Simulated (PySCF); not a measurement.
# Solver options tried on SbP

Aim: find out which solver settings change the answer for SbP.

Method: each script names its method and basis; program: PySCF 2.14.0.

4 further runs of the same task are left out: 1 for a known fault of the program, 3 that didn't finish.

## Step 1: The starting structure

SbP: 2 atoms, charge 0, spin multiplicity 1.

Bond lengths: Sb1–P2 2.308 Å.

## Step 2: The base run

input.py reads:

```python
from pyscf import gto, dft
from pyscf.prop.polarizability import rhf as pol

mol = gto.M(
    atom='Sb 0 0 0; P 0 0 2.308',
    basis='x2c-svpall',
    charge=0,
    spin=0,
    symmetry=True,
    verbose=3,
)
mf = dft.RKS(mol, xc='mn15')
mf = mf.sfx2c1e()
mf.kernel()
print('polarizability (a.u.)')
print(pol.Polarizability(mf).polarizability().round(4))
mf.dip_moment()
print('orbital energies (hartree):', mf.mo_energy[..., max(0, mol.nelec[1]-3):mol.nelec[0]+3].round(4))
```

On the command line:

```
> python input.py
```

The log of this run is left out.

It gives: E(SCF) = -6826.451502 Eh, μ = 1.36 D, α(xx, yy, zz) = 33.0, 33.0, 88.0 bohr³.

The bond length is a typed value, not an optimised one.

## Step 3: Initial guess atom

Variant 1 changes initial guess: minao → atom.

input.py: that of step 2 with these lines changed.

```diff
@@ -13,2 +13,3 @@
 mf = mf.sfx2c1e()
+mf.init_guess = 'atom'
 mf.kernel()
```

On the command line:

```
> python input.py
```

Log:

```text
converged SCF energy = -6826.45150207693
polarizability (a.u.)
[[32.9592  0.      0.    ]
 [ 0.     32.9592 -0.    ]
 [ 0.     -0.     87.9841]]
Dipole moment(X, Y, Z, Debye): -0.00000, -0.00000, -1.36350
orbital energies (hartree): [-0.2943 -0.2678 -0.2678 -0.0852 -0.0852  0.0549]
```

Wall time 17 s (1 thread, shared host).

Outcome: E(SCF) = -6826.451502 Eh (no change), μ = 1.36 D, α(xx, yy, zz) = 33.0, 33.0, 88.0 bohr³.

## Step 4: Second-order solver on

Variant 2 changes second-order solver: off → on.

input.py: that of step 2 with these lines changed.

```diff
@@ -13,2 +13,3 @@
 mf = mf.sfx2c1e()
+mf = mf.newton()
 mf.kernel()
```

On the command line:

```
> python input.py
```

Log:

```text
converged SCF energy = -6826.45150207693

WARN: Orbital degeneracy broken

polarizability (a.u.)
[[32.9592  0.      0.    ]
 [ 0.     32.9592 -0.    ]
 [ 0.     -0.     87.9841]]
Dipole moment(X, Y, Z, Debye): -0.00000, -0.00000, -1.36351
orbital energies (hartree): [-0.2943 -0.2678 -0.2678 -0.0852 -0.0852  0.0549]
```

Run time: 23 s. Hardware: 1 thread, shared host.

Result: E(SCF) = -6826.451502 Eh (no change), μ = 1.36 D, α(xx, yy, zz) = 33.0, 33.0, 88.0 bohr³.

## Step 5: Initial guess huckel

Variant 3 changes initial guess: minao → huckel.

input.py: that of step 2 with these lines changed.

```diff
@@ -13,2 +13,3 @@
 mf = mf.sfx2c1e()
+mf.init_guess = 'huckel'
 mf.kernel()
```

On the command line:

```
> python input.py
```

Log:

```text
converged SCF energy = -6826.45150207693
polarizability (a.u.)
[[32.9592 -0.     -0.    ]
 [-0.     32.9592  0.    ]
 [-0.      0.     87.9841]]
Dipole moment(X, Y, Z, Debye): -0.00000, -0.00000, -1.36350
orbital energies (hartree): [-0.2943 -0.2678 -0.2678 -0.0852 -0.0852  0.0549]
```

It took 19 s on 1 thread, shared host.

Result: E(SCF) = -6826.451502 Eh (no change), μ = 1.36 D, α(xx, yy, zz) = 33.0, 33.0, 88.0 bohr³.

## Step 6: Comparison

| run | E(SCF) (hartree) | from base (eV) | gap (eV) | SCF dipole (D) | after the SCF |
| --- | --- | --- | --- | --- | --- |
| base | -6826.451502 | 0 | 4.97 | 1.36 | mean α 51.3 bohr³ |
| initial guess atom | -6826.451502 | 0.0000 | 4.97 | 1.36 | mean α 51.3 bohr³ |
| second-order solver on | -6826.451502 | 0.0000 | 4.97 | 1.36 | mean α 51.3 bohr³ |
| initial guess huckel | -6826.451502 | 0.0000 | 4.97 | 1.36 | mean α 51.3 bohr³ |

Wall time on 1 thread, shared host, start-up included: base 17 s; initial guess atom 17 s; second-order solver on 23 s; initial guess huckel 19 s.

**Reading.** With initial guess atom or second-order solver on or initial guess huckel the SCF ends at the base energy.
